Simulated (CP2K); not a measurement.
**C5H10O2 (methyl butyrate): GFN2-xTB**

Aim: the vertical electron affinity of C5H10O2 (methyl butyrate) at GFN2-xTB, from 2 runs. 

Program for the calculation: CP2K 2026.2.

3 further runs of the same task are left out: 1 that didn't finish, 2 set aside as unsound or not needed.

### 1 Starting point

C5H10O2 has 17 atoms, charge 0, and is taken as a singlet. As SMILES, `CCCC(=O)OC`. The coordinates come from a GFN2-xTB relaxation. This is one conformer, not always the lowest.

Bond lengths: C1–C2 1.523 Å, C2–C3 1.533 Å, C3–C4 1.509 Å, C4–O5 1.202 Å, C4–O6 1.340 Å, O6–C7 1.421 Å, C1–H8 1.088 Å, C1–H9 1.087 Å, C1–H10 1.087 Å, C2–H11 1.092 Å, C2–H12 1.092 Å, C3–H13 1.090 Å, C3–H14 1.090 Å, C7–H15 1.087 Å, C7–H16 1.092 Å, C7–H17 1.092 Å. Some angles: C1–C2–C3 111.3°, C2–C3–C4 109.7°, C3–C4–O5 125.5°, C3–C4–O6 111.0°, O5–C4–O6 123.5°, C4–O6–C7 116.2°, C1–C2–H11 109.7°, C1–C2–H12 109.6°, C3–C2–H11 109.0°, C3–C2–H12 109.0°.

### 2 Energy and gradient at GFN2-xTB

File mol.inp:

```
&GLOBAL
 PROJECT_NAME mol
 RUN_TYPE ENERGY_FORCE
 PRINT_LEVEL MEDIUM
&END GLOBAL

&FORCE_EVAL
 METHOD Quickstep
 &DFT
  CHARGE 0
  MULTIPLICITY 1
  ! Quickstep
  &QS
   METHOD XTB
   EPS_DEFAULT 1.0E-10
   &XTB
    GFN_TYPE TBLITE
    &TBLITE
     METHOD GFN2
    &END TBLITE
    CHECK_ATOMIC_CHARGES F
   &END XTB
  &END QS
  ! cluster boundary conditions
  &POISSON
   PERIODIC NONE
   POISSON_SOLVER ANALYTIC
  &END POISSON
  ! SCF settings
  &SCF
   SCF_GUESS ATOMIC
   EPS_SCF 1.0E-07
   MAX_SCF 150
   ADDED_MOS 2
   &DIAGONALIZATION
    ALGORITHM STANDARD
   &END DIAGONALIZATION
   &MIXING
    METHOD DIRECT_P_MIXING
    ALPHA 0.4
   &END MIXING
  &END SCF
  ! extra output
  &PRINT
   &MOMENTS
    PERIODIC F
    REFERENCE COM
    MAX_MOMENT 1
   &END MOMENTS
   &MO ON
    ENERGIES T
    OCCUPATION_NUMBERS T
    NDIGITS 6
    &EACH
     QS_SCF 0
    &END EACH
    ADD_LAST NUMERIC
   &END MO
   &HIRSHFELD OFF
   &END HIRSHFELD
  &END PRINT
 &END DFT
 ! structure
 &SUBSYS
  ! vacuum box
  &CELL
   ABC [angstrom] 16.3 15.3 18.5
   PERIODIC NONE
  &END CELL
  &COORD
   C     -1.349220    -0.363360     2.369800
   C     -0.484420     0.223760     1.262330
   C      0.057020    -0.873710     0.338270
   C      0.926480    -0.256900    -0.729970
   O      2.125720    -0.181150    -0.696710
   O      0.182520     0.235040    -1.730000
   C      0.889570     0.884140    -2.778200
   H     -2.198250    -0.897410     1.949340
   H     -0.773340    -1.057840     2.976870
   H     -1.725060     0.426650     3.015380
   H     -1.071940     0.929250     0.671410
   H      0.355580     0.766370     1.701180
   H     -0.773760    -1.397710    -0.134840
   H      0.659610    -1.577790     0.912620
   H      0.141440     1.201460    -3.499710
   H      1.437900     1.744480    -2.389430
   H      1.600130     0.194730    -3.238320
  &END COORD
  &TOPOLOGY
   &CENTER_COORDINATES
   &END CENTER_COORDINATES
  &END TOPOLOGY
 &END SUBSYS
 &PRINT
  &FORCES ON
  &END FORCES
 &END PRINT
&END FORCE_EVAL
```

Command:

```sh
$ OMP_NUM_THREADS=1 cp2k.psmp -i mol.inp > mol.out 2>&1
```

What it wrote:

```text
CP2K| version string:                                       CP2K version 2026.2
[...]
 GLOBAL| Method name                                                        CP2K
[...]
 GLOBAL| Run type                                                   ENERGY_FORCE
[...]
                             - Atoms:                                         17
[...]
                             - Spherical basis functions:                     38
[...]
 Number of electrons:                                                         42
[...]
  *** SCF run converged in    16 steps ***
[...]
  Fermi energy:                                                -0.26159238200806
[...]
 TB_DIPOLE| Moment [Debye]         -2.02311891       0.37242443      -0.31580799
 TB_DIPOLE| Derivative [a.u.]       0.00000000       0.00000000       0.00000000
[...]
 ENERGY| Total FORCE_EVAL ( QS ) energy [hartree]            -23.948148865992835
 FORCES| Atomic forces [hartree/bohr]
 FORCES|   Atom     x               y               z               |f|
 FORCES|      1 -6.56372916E-05 -1.27905723E-05  9.12824721E-05   1.13156275E-04
 FORCES|      2  1.06401687E-04  2.50714640E-04  6.04800916E-05   2.78992815E-04
 FORCES|      3  1.91631217E-04 -1.78153447E-04 -3.23864773E-04   4.16352693E-04
 FORCES|      4 -3.28118181E-04 -1.72184425E-04  3.67188951E-04   5.21667272E-04
 FORCES|      5  1.31963998E-04  1.54391649E-04 -1.33145565E-04   2.42855965E-04
 FORCES|      6  2.74989322E-04  1.01457140E-04 -3.12325511E-04   4.28322196E-04
 FORCES|      7 -1.88536709E-04 -1.58611565E-04  3.30262598E-04   4.12040172E-04
 FORCES|      8 -5.35250919E-05  1.09472938E-05 -1.54989212E-05   5.67890418E-05
 FORCES|      9  5.14550860E-05 -3.55578266E-05  3.01615449E-05   6.94384886E-05
 FORCES|     10  3.59654289E-06 -2.22428600E-07 -5.19509983E-05   5.20758180E-05
 FORCES|     11  1.86841221E-05 -3.65983675E-05 -1.01706623E-05   4.23317764E-05
 FORCES|     12 -4.97232135E-05 -3.05593574E-05 -5.83915941E-06   5.86546509E-05
 FORCES|     13 -4.65772507E-05  6.15437099E-05  3.06500589E-05   8.30451360E-05
[...]
```

Wall time 0.26 s (1 thread of Arm Neoverse V2, shared host).

### 3 The doublet anion, same level

File gas.inp:

```
&GLOBAL
 PROJECT_NAME gas
 RUN_TYPE ENERGY_FORCE
 PRINT_LEVEL MEDIUM
&END GLOBAL

&FORCE_EVAL
 METHOD QS
 &DFT
  CHARGE -1
  MULTIPLICITY 2
  UNRESTRICTED_KOHN_SHAM T
  &QS
   METHOD XTB
   EPS_DEFAULT 1.0E-10
   &XTB
    GFN_TYPE TBLITE
    &TBLITE
     METHOD GFN2
    &END TBLITE
    CHECK_ATOMIC_CHARGES F
   &END XTB
  &END QS
  ! no periodic images
  &POISSON
   PERIODIC NONE
   POISSON_SOLVER ANALYTIC
  &END POISSON
  &SCF
   SCF_GUESS ATOMIC
   EPS_SCF 1.0E-07
   MAX_SCF 150
   ADDED_MOS 4
   &DIAGONALIZATION
    ALGORITHM STANDARD
   &END DIAGONALIZATION
   &MIXING
    METHOD DIRECT_P_MIXING
    ALPHA 0.4
   &END MIXING
  &END SCF
  &PRINT
   &MOMENTS
    PERIODIC F
    REFERENCE COM
    MAX_MOMENT 1
   &END MOMENTS
   &MO ON
    ENERGIES T
    OCCUPATION_NUMBERS T
    NDIGITS 6
    &EACH
     QS_SCF 0
    &END EACH
    ADD_LAST NUMERIC
   &END MO
   &HIRSHFELD OFF
   &END HIRSHFELD
  &END PRINT
 &END DFT
 ! atoms, cell and kinds
 &SUBSYS
  &CELL
   ABC 16.3 15.3 18.5
   PERIODIC NONE
  &END CELL
  &COORD
   C     -1.349220    -0.363360     2.369800
   C     -0.484420     0.223760     1.262330
   C      0.057020    -0.873710     0.338270
   C      0.926480    -0.256900    -0.729970
   O      2.125720    -0.181150    -0.696710
   O      0.182520     0.235040    -1.730000
   C      0.889570     0.884140    -2.778200
   H     -2.198250    -0.897410     1.949340
   H     -0.773340    -1.057840     2.976870
   H     -1.725060     0.426650     3.015380
   H     -1.071940     0.929250     0.671410
   H      0.355580     0.766370     1.701180
   H     -0.773760    -1.397710    -0.134840
   H      0.659610    -1.577790     0.912620
   H      0.141440     1.201460    -3.499710
   H      1.437900     1.744480    -2.389430
   H      1.600130     0.194730    -3.238320
  &END COORD
  &TOPOLOGY
   &CENTER_COORDINATES
   &END CENTER_COORDINATES
  &END TOPOLOGY
 &END SUBSYS
 &PRINT
  &FORCES ON
  &END FORCES
 &END PRINT
&END FORCE_EVAL
```

Command:

```sh
$ OMP_NUM_THREADS=1 cp2k.psmp -i gas.inp > gas.out 2>&1
```

What it wrote:

```text
CP2K| version string:                                       CP2K version 2026.2
[...]
 GLOBAL| Method name                                                        CP2K
[...]
 GLOBAL| Run type                                                   ENERGY_FORCE
[...]
                             - Atoms:                                         17
[...]
                             - Spherical basis functions:                     38
[...]
 Number of electrons:                                                         22
[...]
  *** SCF run converged in    16 steps ***
[...]
  Fermi energy:                                                 0.07017092154602
[...]
 TB_DIPOLE| Moment [Debye]         -3.83456957       0.79296519       1.10271521
 TB_DIPOLE| Derivative [a.u.]       0.00000000       0.00000000       0.00000000
[...]
 ENERGY| Total FORCE_EVAL ( QS ) energy [hartree]            -24.033681106595665
 FORCES| Atomic forces [hartree/bohr]
 FORCES|   Atom     x               y               z               |f|
 FORCES|      1 -2.47431885E-03  3.54442425E-03  3.76860722E-03   5.73477092E-03
 FORCES|      2 -6.05957011E-03 -1.28481117E-03  8.16496843E-03   1.02486994E-02
 FORCES|      3  8.35419047E-03  5.76126968E-03 -1.27867196E-02   1.63243660E-02
 FORCES|      4 -8.60883734E-02 -4.79192508E-02  5.78415138E-02   1.14250179E-01
 FORCES|      5  1.61268336E-01  1.00436535E-02  7.23887207E-03   1.61742859E-01
 FORCES|      6 -5.95929470E-02  4.24038700E-02 -8.46990407E-02   1.11907708E-01
 FORCES|      7 -1.00076687E-02 -1.04202280E-02  1.77853079E-02   2.29140079E-02
 FORCES|      8 -7.85578543E-04 -7.53896980E-04 -6.38254658E-04   1.26208689E-03
 FORCES|      9  7.51177641E-04 -9.03470221E-04  3.46140323E-04   1.22488343E-03
 FORCES|     10 -3.03050764E-03  1.36244717E-03  4.28894901E-03   5.42543293E-03
 FORCES|     11  1.70794835E-04 -2.29041054E-04 -5.90962087E-04   6.56404501E-04
 FORCES|     12  2.86320102E-04 -4.36895152E-04 -5.40275294E-04   7.51501143E-04
 FORCES|     13 -7.63514442E-03 -2.84346608E-03  9.69676198E-04   8.20493764E-03
[...]
```

It took 0.28 s on 1 thread of Arm Neoverse V2, shared host.

### 4 What came out

Level: GFN2-xTB.

| quantity | value |
| --- | --- |
| singlet C5H10O2: total energy | -23.94815 Eh |
| singlet C5H10O2: dipole moment (from atomic charges alone) | 2.08 D |
| singlet C5H10O2: HOMO energy | -11.24 eV |
| singlet C5H10O2: LUMO energy | -6.24 eV |
| singlet C5H10O2: HOMO–LUMO gap | 5.00 eV |
| singlet C5H10O2: largest force on an atom | 0.027 eV/Å |
| doublet anion: total energy | -24.03368 Eh |
| doublet anion: HOMO energy (highest over α and β) | 1.61 eV |
| doublet anion: LUMO energy (lowest over α and β) | 2.21 eV |
| doublet anion: largest force on an atom | 8.317 eV/Å |
| vertical electron affinity (to the doublet anion) | 2.327 eV |

In words: At fixed nuclei the extra electron is bound by 2.33 eV (225 kJ/mol). A minimal valence basis can't be trusted even for the sign of an electron affinity. xTB total energies overstate such differences by several eV unless an empirical shift is taken off; none is applied here. The dipole (singlet C5H10O2) comes from point charges on the atoms alone, without atomic dipoles, so it is partial. The HOMO (doublet anion) lies at positive energy, 1.61 eV: the electron is unbound at this level or held by a compact basis; values depend on the basis.
